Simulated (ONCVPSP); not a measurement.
**An ONCV potential for Tc, from input to tests**

Aim: build the potential from the settings below, then test how well it stands in for the atom: other configurations, scattering, ghost states and the plane-wave cutoff that it needs.

Program: ONCVPSP 4.0.1. Reference atom: PBE, scalar-relativistic, spherical and spin-unpolarised. All values are calculated.

## (1) The atom and the settings

The settings as typed:

- element: technetium (Tc, Z = 43)
- type: optimised norm-conserving Vanderbilt (ONCV)
- frozen core: [Ar] 3d10
- valence charge: 15
- reference configuration: 4s2 4p6 4d5 5s2
- partial waves: 4s+5s: rc 1.35 bohr, ncon 3, nbas 6, qcut 7.3 1/bohr, 2 projectors; 4p: rc 1.20 bohr, ncon 4, nbas 8, qcut 7.3 1/bohr, 3 projectors, debl 2.8 Ha; 4d: rc 1.60 bohr, ncon 4, nbas 7, qcut 5.3 1/bohr, 2 projectors, debl 2.7 Ha
- local potential: polynomial inside 0.80 bohr (lpopt 5, dvloc0 6 Ha)
- core correction: Teter function, fcfact 2.5, rcfact 1.2

The outer shells as boxes (Hund's rule for the drawing; the calculation is spin-unpolarised):

```
[Ar] core
3d [↑↓][↑↓][↑↓][↑↓][↑↓]
4s [↑↓]
4p [↑↓][↑↓][↑↓]
4d [↑ ][↑ ][↑ ][↑ ][↑ ]
5s [↑↓]
```

## (2) Generating the potential

Tc.dat

```
# ATOM AND REFERENCE CONFIGURATION
# atsym  z   nc   nv     iexc    psfile
  Tc 43.00    6    4        4      upf
#
#   n    l    f
    1    0    2.00
    2    0    2.00
    2    1    6.00
    3    0    2.00
    3    1    6.00
    3    2   10.00
    4    0    2.00
    4    1    6.00
    4    2    5.00
    5    0    2.00
#
# PSEUDOPOTENTIAL AND OPTIMIZATION
# lmax
    2
#
#   l,   rc,      ep,       ncon, nbas, qcut
    0    1.35    0.00    3    6    7.30
    1    1.20    0.00    4    8    7.30
    2    1.60    0.00    4    7    5.30
#
# LOCAL POTENTIAL
# lloc, lpopt,  rc(5),   dvloc0
    4    5    0.80    6.00
#
# VANDERBILT-KLEINMAN-BYLANDER PROJECTORs
# l, nproj, debl
    0    2    1.70
    1    3    2.80
    2    2    2.70
#
# MODEL CORE CHARGE
# icmod, fcfact, rcfact
    3    2.50    1.20
#
# LOG DERIVATIVE ANALYSIS
# epsh1, epsh2, depsh
   -4.00    5.00    0.02
#
# OUTPUT GRID
# rlmax, drl
    6.00    0.01
#
# TEST CONFIGURATIONS
# ncnf
    4
# nvcnf
#   n    l    f
    4
    4    0    2.00
    4    1    6.00
    4    2    5.00
    5    0    1.00
#
    4
    4    0    2.00
    4    1    6.00
    4    2    5.00
    5    0    0.00
#
    4
    4    0    2.00
    4    1    6.00
    4    2    4.00
    5    0    0.00
#
    4
    4    0    1.00
    4    1    6.00
    4    2    5.00
    5    0    2.00
#
```

Started as:

```bash
$ oncvpsp.x < Tc.dat > Tc.out
```

What the program wrote to Tc.out (without the consistency checks and plot data):

```text
ONCVPSP  (Optimized Norm-Conservinng Vanderbilt PSeudopotential)
scalar-relativistic version 4.0.1

#   n    l    f        energy (Ha)
    1    0    2.00    -7.6691233E+02
    2    0    2.00    -1.0941704E+02
    2    1    6.00    -9.7925166E+01
    3    0    2.00    -1.9059584E+01
    3    1    6.00    -1.5287085E+01
    3    2   10.00    -9.1830968E+00
    4    0    2.00    -2.6966468E+00
    4    1    6.00    -1.6663199E+00
    4    2    5.00    -2.4482824E-01
    5    0    2.00    -1.8533585E-01

Reference configufation results
  iterations    26
  all-electron total energy (Ha)   -4.28559224D+03

Begin loop to  construct optimized pseudo wave functions
and semi-local pseudopoentials for all angular momenta

Calculating optimized projector #   1

 for l=   0

    Fraction of norm inside rc  0.808357
    Optimizing pswf for qcut=   7.30 a_B^-1,  ecut=  26.66 Ha
    Residual kinetic energy error=  1.31D-04 Ha

    Energy error per electron        Cutoff
         Ha          eV             Ha
         0.01000     0.27211       18.17
         0.00100     0.02721       22.70
         0.00010     0.00272       28.92
         0.00001     0.00027       81.24

Calculating optimized projector #   2

 for l=   0

    Fraction of norm inside rc  0.038576
    Optimizing pswf for qcut=   7.30 a_B^-1,  ecut=  26.66 Ha
    Residual kinetic energy error=  4.14D-05 Ha

    Energy error per electron        Cutoff
         Ha          eV             Ha
         0.01000     0.27211       13.95
         0.00100     0.02721       20.37
         0.00010     0.00272       25.04
         0.00001     0.00027       38.73

   Wellstate for l =  1  n =  6
     eigenvalue =   1.1337
     asymptotic potential =   1.6337
     half-point radius =  4.2875

   Wellstate for l =  1  n =  6
     eigenvalue =   3.9337
     asymptotic potential =   4.4337
     half-point radius =  2.3948

Calculating optimized projector #   1

 for l=   1

    Fraction of norm inside rc  0.571812
    Optimizing pswf for qcut=   7.29 a_B^-1,  ecut=  26.56 Ha
    Residual kinetic energy error=  2.33D-03 Ha

    Energy error per electron        Cutoff
         Ha          eV             Ha
         0.01000     0.27211       19.89
         0.00100     0.02721       44.43
         0.00010     0.00272      131.83
         0.00001     0.00027      153.11

Calculating optimized projector #   2

 for l=   1

    Fraction of norm inside rc  0.046962
    Optimizing pswf for qcut=   7.29 a_B^-1,  ecut=  26.56 Ha
    Residual kinetic energy error=  6.53D-04 Ha

    Energy error per electron        Cutoff
         Ha          eV             Ha
         0.01000     0.27211        9.43
         0.00100     0.02721       24.79
         0.00010     0.00272       49.69
         0.00001     0.00027      133.50

Calculating optimized projector #   3

 for l=   1

    Fraction of norm inside rc  0.063814
    Optimizing pswf for qcut=   7.29 a_B^-1,  ecut=  26.56 Ha
    Residual kinetic energy error=  2.95D-03 Ha

    Energy error per electron        Cutoff
         Ha          eV             Ha
         0.01000     0.27211       20.05
         0.00100     0.02721       45.75
         0.00010     0.00272      138.27
         0.00001     0.00027      224.46

   Wellstate for l =  2  n =  6
     eigenvalue =   2.4552
     asymptotic potential =   2.9552
     half-point radius =  3.4927

Calculating optimized projector #   1

 for l=   2

    Fraction of norm inside rc  0.521844
    Optimizing pswf for qcut=   5.31 a_B^-1,  ecut=  14.11 Ha
    Residual kinetic energy error=  1.59D-02 Ha

    Energy error per electron        Cutoff
         Ha          eV             Ha
         0.01000     0.27211       15.28
         0.00100     0.02721       53.47
         0.00010     0.00272       67.26
         0.00001     0.00027       85.16

Calculating optimized projector #   2

 for l=   2

    Fraction of norm inside rc  0.095120
    Optimizing pswf for qcut=   5.31 a_B^-1,  ecut=  14.11 Ha
    Residual kinetic energy error=  2.91D-02 Ha

    Energy error per electron        Cutoff
         Ha          eV             Ha
         0.01000     0.27211       16.46
         0.00100     0.02721       26.67
         0.00010     0.00272       52.09
         0.00001     0.00027       69.00

Construct Vanderbilt / Kleinmman-Bylander projectors

B matrix Hermiticity error, ll=   0
   1   2    2.5951E-04

  Orthonormal projector coefficients  1.7179E+01  2.2159E+00

B matrix Hermiticity error, ll=   1
   1   2   -3.0420E-04
   1   3   -8.2733E-04
   2   3   -1.5765E-04

  Orthonormal projector coefficients  7.4546E+01  1.1981E+01  2.2648E+00

B matrix Hermiticity error, ll=   2
   1   2   -2.4898E-04

  Orthonormal projector coefficients -1.5697E+01  6.0084E+00

Model core correction analysis
  based on d2Exc/dn_idn_j

d2excae - all-electron derivatives

   -3.477141D-02   -3.095274D-02   -1.755860D-02   -1.967694D-03
   -3.095294D-02   -2.912787D-02   -1.896371D-02   -2.421496D-03
   -1.755882D-02   -1.896382D-02   -1.926711D-02   -9.184725D-03
   -1.967567D-03   -2.421137D-03   -9.182906D-03   -2.580421D-02

d2excps - pseudofunction derivatives with no core correction

   -3.995748D-02   -3.433196D-02   -1.866220D-02   -2.549184D-03
   -3.433261D-02   -3.154451D-02   -1.998804D-02   -2.796909D-03
   -1.866257D-02   -1.998818D-02   -1.987170D-02   -9.275742D-03
   -2.549151D-03   -2.796583D-03   -9.273923D-03   -2.585867D-02

rms 2nd derivative error    1.959829E-03

rmatch, rhocmatch    0.7267   12.8502

Teter function model core charge with specified parameters

d2excps - pseudofunction derivatives with core correction

   -3.572256D-02   -3.183934D-02   -1.808613D-02   -2.146493D-03
   -3.183964D-02   -2.999061D-02   -1.959570D-02   -2.564865D-03
   -1.808641D-02   -1.959583D-02   -1.976793D-02   -9.222374D-03
   -2.146400D-03   -2.564522D-03   -9.220555D-03   -2.582040D-02

rms 2nd derivative error    5.554157E-04

Pseudoatom total energy  -80.510834

Diagnostic tests using Vanderbilt-Kleinman-Bylander pseudopotentials
  1 or more projectors used as specified by nproj input data

   l    rcore       rmatch      e in        delta e   norm test  slope test

   0   1.3538294   1.3949346  -2.6966468   0.0000478   1.0001612   1.0001992
   0   1.3538294   1.3949346  -0.1853358   0.0000054   1.0000573   1.0000693

   1   1.2011696   1.2376397  -1.6663199  -0.0000247   1.0001462   1.0001891
   1   1.2011696   1.2376397   1.1336801   0.0000034   1.0004231   1.0004231
   1   1.2011696   1.2376397   3.9336801   0.0000628   1.0005888   1.0005888

   2   1.6006907   1.6492911  -0.2448282  -0.0000117   1.0000475   1.0000071
   2   1.6006907   1.6492911   2.4551718  -0.0000550   1.0003988   1.0003988

 Testing for bound ghosts
   n   l    E NL Schr. Eq   E Basis Diag.   E Cutoff

   1   0       -2.696599       -2.696603     69.43
   2   0       -0.185330        0.007091     69.43

   2   1       -1.666345       -1.665130    273.42

   3   2       -0.244840       -0.238420    100.55

 Testing for highly-localized positive-energy ghosts
       l    <radius>/rc     E Basis Diag.   E Cutoff

       0        0.285895        3.431800     69.43  WARNING - GHOST(+)

       1        0.997208       18.016852    273.42  WARNING - GHOST(+)

       1        0.377104      164.517832    273.42  WARNING - GHOST(+)

       1        0.684826      248.449301    273.42  WARNING - GHOST(+)

       2        0.419272       10.933761    100.55  WARNING - GHOST(+)

Test configuration 0

   n   l     f        eae           eps        diff
   1   0  2.0000 -766.91233092
   2   0  2.0000 -109.41704346
   2   1  6.0000  -97.92516606
   3   0  2.0000  -19.05958363
   3   1  6.0000  -15.28708537
   3   2 10.0000   -9.18309683
   4   0  2.0000   -2.69664682   -2.69659904    4.78D-05
   4   1  6.0000   -1.66631993   -1.66634466   -2.47D-05
   4   2  5.0000   -0.24482824   -0.24483997   -1.17D-05
   5   0  2.0000   -0.18533585   -0.18533040    5.45D-06

    Total energies and differences
      AE_ref= -4.28559224D+03  AE_tst= -4.28559224D+03  dif=  0.00D+00
      PS_ref= -8.05108341D+01  PS_tst= -8.05108341D+01  dif=  5.68D-14
      PSP excitation error= -5.68D-14

Test configuration 1

   n   l     f        eae           eps        diff
   1   0  2.0000 -767.19161285
   2   0  2.0000 -109.69318972
   2   1  6.0000  -98.20150579
   3   0  2.0000  -19.33634392
   3   1  6.0000  -15.56382946
   3   2 10.0000   -9.45961730
   4   0  2.0000   -2.97466468   -2.97505177   -3.87D-04
   4   1  6.0000   -1.94488147   -1.94510648   -2.25D-04
   4   2  5.0000   -0.51802035   -0.51801835    2.00D-06
   5   0  1.0000   -0.41872512   -0.41874938   -2.43D-05

    Total energies and differences
      AE_ref= -4.28559224D+03  AE_tst= -4.28529260D+03  dif=  3.00D-01
      PS_ref= -8.05108341D+01  PS_tst= -8.02111397D+01  dif=  3.00D-01
      PSP excitation error= -5.75D-05

Test configuration 2

   n   l     f        eae           eps        diff
   1   0  2.0000 -767.51429117
   2   0  2.0000 -110.01148598
   2   1  6.0000  -98.52007374
   3   0  2.0000  -19.65507038
   3   1  6.0000  -15.88252776
   3   2 10.0000   -9.77804144
   4   0  2.0000   -3.29325710   -3.29430959   -1.05D-03
   4   1  6.0000   -2.26334951   -2.26389494   -5.45D-04
   4   2  5.0000   -0.82690781   -0.82691081   -3.00D-06

    Total energies and differences
      AE_ref= -4.28559224D+03  AE_tst= -4.28474682D+03  dif=  8.45D-01
      PS_ref= -8.05108341D+01  PS_tst= -7.96652089D+01  dif=  8.46D-01
      PSP excitation error= -2.03D-04

Test configuration 3

   n   l     f        eae           eps        diff
   1   0  2.0000 -768.05351894
   2   0  2.0000 -110.55727336
   2   1  6.0000  -99.06547522
   3   0  2.0000  -20.19494501
   3   1  6.0000  -16.42237941
   3   2 10.0000  -10.31877144
   4   0  2.0000   -3.80983525   -3.81005149   -2.16D-04
   4   1  6.0000   -2.77012434   -2.77015273   -2.84D-05
   4   2  4.0000   -1.29188068   -1.29162433    2.56D-04

    Total energies and differences
      AE_ref= -4.28559224D+03  AE_tst= -4.28369190D+03  dif=  1.90D+00
      PS_ref= -8.05108341D+01  PS_tst= -7.86103317D+01  dif=  1.90D+00
      PSP excitation error= -1.66D-04

Test configuration 4

   n   l     f        eae           eps        diff
   1   0  2.0000 -767.52786613
   2   0  2.0000 -110.00471771
   2   1  6.0000  -98.51467337
   3   0  2.0000  -19.63934958
   3   1  6.0000  -15.86654215
   3   2 10.0000   -9.76157734
   4   0  1.0000   -3.19568255   -3.20143885   -5.76D-03
   4   1  6.0000   -2.14893867   -2.15179406   -2.86D-03
   4   2  5.0000   -0.66781418   -0.66687722    9.37D-04
   5   0  2.0000   -0.47236019   -0.47281782   -4.58D-04

    Total energies and differences
      AE_ref= -4.28559224D+03  AE_tst= -4.28265432D+03  dif=  2.94D+00
      PS_ref= -8.05108341D+01  PS_tst= -7.75692156D+01  dif=  2.94D+00
      PSP excitation error= -3.70D-03
```

Wall time 6.2 s (1 thread, shared host).

Partial waves on a coarse radial grid (AE all-electron, PS pseudo):

| r (bohr) | 4p AE | 4p PS |
| --- | --- | --- |
| 0.080 | 0.3552 | 0.0129 |
| 0.160 | -0.0299 | 0.0501 |
| 0.240 | -0.4501 | 0.1094 |
| 0.320 | -0.5505 | 0.1903 |
| 0.400 | -0.3892 | 0.2926 |
| 0.480 | -0.0995 | 0.4124 |
| 0.560 | 0.2164 | 0.5405 |
| 0.640 | 0.5001 | 0.6673 |
| 0.720 | 0.7260 | 0.7859 |
| 0.800 | 0.8882 | 0.8917 |
| 0.880 | 0.9904 | 0.9771 |
| 0.960 | 1.0415 | 1.0316 |
| 1.040 | 1.0516 | 1.0484 |
| 1.120 | 1.0311 | 1.0307 |
| 1.200 | 0.9888 | 0.9886 |
| 1.280 | 0.9321 | 0.9320 |
| 1.360 | 0.8670 | 0.8669 |
| 1.440 | 0.7979 | 0.7977 |
| 1.520 | 0.7279 | 0.7278 |
| 1.600 | 0.6594 | 0.6593 |
| 1.680 | 0.5938 | 0.5937 |
| 1.760 | 0.5322 | 0.5321 |
| 1.840 | 0.4750 | 0.4750 |
| 1.920 | 0.4226 | 0.4225 |
| 2.000 | 0.3748 | 0.3747 |
| 2.080 | 0.3316 | 0.3316 |

Densities times 4π (e/bohr³); a dash where the program caps the true core:

| r (bohr) | pseudo valence | true core | model core |
| --- | --- | --- | --- |
| 0.080 | 1.1 | – | 31.28 |
| 0.240 | 2.731 | – | 25.24 |
| 0.400 | 5.909 | – | 16.28 |
| 0.560 | 9.867 | 66.44 | 8.225 |
| 0.720 | 12.7 | 13.79 | 3.126 |
| 0.880 | 13.28 | 2.618 | 0.8276 |
| 1.040 | 11.17 | 0.4962 | 0.1282 |
| 1.200 | 7.738 | 0.09557 | 0.006234 |
| 1.360 | 4.885 | 0.0188 | 0.0002857 |
| 1.520 | 3.033 | 0.003797 | 0.0005172 |
| 1.680 | 1.91 | 0.0007817 | 3.105e-05 |
| 1.840 | 1.238 | 0.0001646 | 2.198e-05 |
| 2.000 | 0.8351 | 3.521e-05 | 1.967e-05 |

## (3) Transferability, from the output's test configurations

Energies count from the reference configuration 4s2 4p6 4d5 5s2; the error is all-electron less pseudo.

```csv
valence configuration,charge,ΔE all-electron (eV),error AE − PS (meV)
4s2 4p6 4d5 5s1,+1,8.154,-1.6
4s2 4p6 4d5 5s0,+2,23.005,-5.5
4s2 4p6 4d4 5s0,+3,51.711,-4.5
4s1 4p6 4d5 5s2,+1,79.945,-101
```

## (4) Logarithmic derivatives

Taken from the files of the generation run. The phase is arctan(r·R′/R) of the radial function R, unwrapped, with energies in Ha. A pole is an energy at which the radial function vanishes at the test radius. The pseudo phase is shifted by a multiple of π to meet the all-electron one at the reference energy. Levels narrower than the energy grid can be missing from the poles. The last column is the largest difference on the grid between −0.5 and +0.5 Ha.

| channel | radius (bohr) | reference (Ha) | poles AE | poles PS | window around the reference with phases within 0.05 rad (Ha) | largest difference near zero (rad) |
| --- | --- | --- | --- | --- | --- | --- |
| s | 1.37 | -0.19 | -0.97 | -0.97, 3.47 | below 3.0 | 0.000 |
| p | 1.22 | -1.67 | 2.19 | 2.19 | the whole range | 0.000 |
| d | 1.62 | -0.24 | 1.35 | 1.35 | the whole range | 0.000 |

Phases (rad) along the scan:

| E (Ha) | s AE | s PS | p AE | p PS |
| --- | --- | --- | --- | --- |
| -3.98 | -0.077 | -0.077 | 0.505 | 0.505 |
| -3.50 | -0.713 | -0.713 | 0.177 | 0.177 |
| -3.02 | -1.096 | -1.096 | -0.237 | -0.237 |
| -2.54 | -1.298 | -1.298 | -0.626 | -0.626 |
| -2.06 | -1.418 | -1.418 | -0.910 | -0.910 |
| -1.58 | -1.498 | -1.498 | -1.099 | -1.099 |
| -1.10 | -1.557 | -1.557 | -1.226 | -1.226 |
| -0.62 | -1.605 | -1.605 | -1.317 | -1.317 |
| -0.14 | -1.647 | -1.647 | -1.384 | -1.384 |
| 0.34 | -1.687 | -1.687 | -1.437 | -1.437 |
| 0.82 | -1.727 | -1.727 | -1.480 | -1.480 |
| 1.30 | -1.770 | -1.770 | -1.516 | -1.516 |
| 1.78 | -1.819 | -1.820 | -1.547 | -1.547 |
| 2.26 | -1.879 | -1.883 | -1.575 | -1.575 |
| 2.74 | -1.957 | -1.973 | -1.601 | -1.601 |
| 3.22 | -2.068 | -2.186 | -1.626 | -1.626 |
| 3.70 | -2.239 | -5.202 | -1.651 | -1.651 |
| 4.18 | -2.523 | -5.510 | -1.676 | -1.676 |
| 4.66 | -2.979 | -5.930 | -1.702 | -1.702 |

## (5) Plane-wave cutoff and ghosts

Read off the output, the cutoffs (Ha) at which the residual kinetic energy of the hardest occupied pseudo-wave falls to 1 and 0.1 mHa per electron: 53 Ha and 132 Ha.

The program's own ghost test: no bound ghost flagged; GHOST(+) flagged for s at 93.4 eV, p at 490.3 eV, p at 4476.8 eV, p at 6760.6 eV, d at 297.5 eV.

Cutoff (Ha) at which the first wave of each channel reaches a given error (Ha per electron):

| error | s | p | d |
| --- | --- | --- | --- |
| 1.0e-02 | 18.2 | 19.9 | 15.3 |
| 3.2e-03 | 20.6 | 25.2 | 28.5 |
| 1.0e-03 | 22.7 | 44.4 | 53.5 |
| 3.2e-04 | 24.9 | 111.2 | 61.6 |
| 1.0e-04 | 28.9 | 131.8 | 67.3 |
| 3.2e-05 | 54.7 | 143.2 | 71.5 |
| 1.0e-05 | 81.2 | 153.1 | 85.2 |

## (6) What came out

```
                                                quantity                                                                                         value
  cutoffs for 1 and 0.1 mHa per electron, occupied waves                                                                              53 Ha and 132 Ha
                                            bound ghosts                                                                                    none found
                                          GHOST(+) flags  s at 93 eV, p at 490 eV, p at 4477 eV, d at 298 eV (1 near or above the test basis's cutoff)
                            largest test error (AE − PS)                                                                 -101 meV, for 4s1 4p6 4d5 5s2
largest phase difference near zero energy, channels read                                                                                     0.000 rad
 rms error of d²Exc/dn², without and with the model core                                                                             1.96 and 0.56 mHa
```

**Reading.** The worst unpolarised test, 4s1 4p6 4d5 5s2, is off by 101 meV on 79.9 eV; by total energies transferability rates as fair for so large an energy. That test lies far up in energy; among those under 40 eV, nearer to bonding, the largest error is 5.5 meV. By its cutoff, 53 Ha for the looser tolerance, it is hard. At the looser tolerance the 4d wave is the slowest; 4p needs 44 Ha. No bound ghost shows below the valence levels. Near zero energy the phases of the channels with partial waves agree within 0.001 rad. The program also flags highly localised states, GHOST(+) (s, p, d). All of this concerns the isolated atom, not yet a solid.
